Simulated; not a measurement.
# Nb2Se2N: the cost of one run

Method: DFT PBE+D3(BJ), scalar-relativistic, plane waves, PAW.

### Step 1. The structure to begin with

Symmetry: P-3m1, No. 164, trigonal system. The conventional cell has a = 3.104 Å, b = 3.104 Å, c = 26.566 Å, α = 90.00°, β = 90.00°, γ = 120.00°. Nb (site symmetry 3m) is surrounded by 3 N at 2.19 Å and 3 Se at 2.71 Å. Around N (site symmetry -3m) lie 6 Nb at 2.19 Å. Se (site symmetry 3m) is surrounded by 3 Nb at 2.71 Å.

Structure file:

```cif
data_structure
_symmetry_space_group_name_H-M 'P-3m1'
_symmetry_Int_Tables_number 164
_cell_length_a 3.1041
_cell_length_b 3.1041
_cell_length_c 26.5658
_cell_angle_alpha 90.000
_cell_angle_beta 90.000
_cell_angle_gamma 120.000
_cell_volume 221.68
loop_
_atom_site_label
_atom_site_type_symbol
_atom_site_symmetry_multiplicity
_atom_site_Wyckoff_symbol
_atom_site_fract_x
_atom_site_fract_y
_atom_site_fract_z
_atom_site_occupancy
Nb1 Nb 2 d 0.33333 0.66667 0.54712 1
N1 N 1 b 0.00000 0.00000 0.50000 1
Se1 Se 2 d 0.66667 0.33333 0.62358 1
```

Free-standing sheet.

### Step 2. Relaxing the sheet and its cell in the plane

File input.yaml:

```yaml
crystal:
  lattice:
    - [3.10412, 0.0, 0.0]
    - [-1.55206, 2.68824678, 0.0]
    - [0.0, 0.0, 26.5657767692]
  atoms:
    - { symbol: Nb, position: [0.33333333, 0.66666667, 0.5471168552] }
    - { symbol: Nb, position: [0.66666667, 0.33333333, 0.4528831448] }
    - { symbol: "N", position: [0.0, 0.0, 0.5] }
    - { symbol: Se, position: [0.66666667, 0.33333333, 0.6235758477] }
    - { symbol: Se, position: [0.33333333, 0.66666667, 0.3764241523] }
basis:
  ecutwfc: 420.0
  fft_grid_basis: typed
kpoints:
  mp_grid: { grid: [12, 12, 1] }
hamiltonian:
  xc: pbe
  dispersion: d3bj
  pseudopotentials: { kind: paw }
scf:
  occupations: { method: gaussian, width: 0.05 }
output:
  forces: true
  eigenvalues: true
  stress: true
efield:
  axis: 3
  dipole_correction: true
  ramp_width: 0.04
relax:
  adjacent_minimum: "off"
  f_tol: 0.02
  max_steps: 60
  cell: { fix: [c, alpha, beta], stress_tol: 0.05 }
```

Started as:

```sh
dft run input.yaml --threads 1 --pin off --max-ram 2211MiB --backend cpu --events-out ev --progress --plain --runs-dir out
```

What time and memory should one allow on 1 thread of Arm Neoverse V2, shared host?

About 2.2 min, with a peak of 0.51 GiB.
